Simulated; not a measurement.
This script drives the Python package of the program (0.2.0).

`opt.py`
```python
"""Relax the BrFHOSn molecule."""

import itertools

import dft as az
from ase.data import atomic_numbers, covalent_radii
import numpy as np

GEOMETRY = """
O     0.41980    1.39460    0.15590
Sn   -0.11820   -0.44370    0.53410
F     1.46460   -1.46360    0.87810
Br   -1.23960   -1.41510   -1.45300
H    -0.47670    1.85410   -0.15650
"""

molecule = az.Crystal.molecule()
for line in GEOMETRY.strip().splitlines():
    symbol, *xyz = line.split()
    molecule = molecule.atom(symbol, [float(v) for v in xyz])

calculation = (
    molecule.calculation()
    .basis(gaussian="def2-SVP")
    .functional("HF")
    .spin("collinear", total=1)
)
symbols = [site.symbol for site in molecule.cartesian_sites]
start = np.array([site.position_ang for site in molecule.cartesian_sites], dtype=float)
def progress(event):
    if event["event"] == "relax_step":
        row = event["data"]
        print(f"step {row['step']:3d}  E = {row['lagrangian_ev']:.6f} eV  largest force component {row['allowed_force_max_ev_ang']:.4f} eV/A")


r = calculation.relax(force_tolerance=0.01, max_steps=100).session().plan().execute(on_event=progress).report
end = np.array(r["positions_ang"])

for key in ("converged", "free_energy_ev", "reference_energy_ev", "n_frozen", "n_occupied", "n_virtual"):
    print(f"{key:22s} {r[key]}")

# pairs closer than 1.2 times the sum of covalent radii, before or after
radius = [covalent_radii[atomic_numbers[s]] for s in symbols]
span = lambda where, i, j: np.linalg.norm(where[i] - where[j])
bonded = [(i, j) for i, j in itertools.combinations(range(len(symbols)), 2) if min(span(start, i, j), span(end, i, j)) < 1.2 * (radius[i] + radius[j])]
print("pair        before    after (A)")
for i, j in bonded:
    print(f"{symbols[i]}{i}-{symbols[j]}{j}".ljust(10), f"{span(start, i, j):8.4f} {span(end, i, j):8.4f}")

charges = r["charge_distribution"]
print("dipole moment", round(4.803205 * float(np.linalg.norm(charges["dipole_moment_e_ang"])), 3), "D")
print("Mulliken:", [(s, round(q, 3)) for s, q in zip(symbols, charges["mulliken_charges_e"])])
```

It is started by `python opt.py`. How long does it take on 1 thread of Arm Neoverse V1, with other jobs on the host, and how much memory does it need?

It took about 67 s, with a peak of 0.35 GiB, for 1 run of the engine.

```console
$ python opt.py
step   1  E = -80552.322512 eV  largest force component 3.9925 eV/A
step   2  E = -80552.621224 eV  largest force component 1.7621 eV/A
step   3  E = -80552.684704 eV  largest force component 0.3692 eV/A
step   4  E = -80552.687837 eV  largest force component 0.1151 eV/A
step   5  E = -80552.688954 eV  largest force component 0.0662 eV/A
step   6  E = -80552.689390 eV  largest force component 0.0736 eV/A
step   7  E = -80552.689557 eV  largest force component 0.0885 eV/A
step   8  E = -80552.689653 eV  largest force component 0.1212 eV/A
step   9  E = -80552.689960 eV  largest force component 0.0585 eV/A
step  10  E = -80552.690113 eV  largest force component 0.0328 eV/A
step  11  E = -80552.690181 eV  largest force component 0.0212 eV/A
step  12  E = -80552.690209 eV  largest force component 0.0596 eV/A
step  13  E = -80552.690278 eV  largest force component 0.0116 eV/A
step  14  E = -80552.690296 eV  largest force component 0.0088 eV/A
converged              True
free_energy_ev         -80552.6902956048
reference_energy_ev    -80552.6902956048
n_frozen               0
n_occupied             [38, 37]
n_virtual              [53, 54]
pair        before    after (A)
O0-Sn1       1.9524   1.9494
O0-H4        1.0547   0.9466
Sn1-F2       1.9141   1.9142
Sn1-Br3      2.4799   2.5069
dipole moment 3.52 D
Mulliken: [('O', -0.635), ('Sn', 1.348), ('F', -0.566), ('Br', -0.364), ('H', 0.217)]
```

Reading the output:
- Total energies depend on the basis set; only differences at equal settings carry meaning.
- The end point is the stationary point reached from this start; no frequency run checks that it is a minimum, and the basis set is modest.
- def2 sets replace the cores of elements past krypton by effective core potentials.
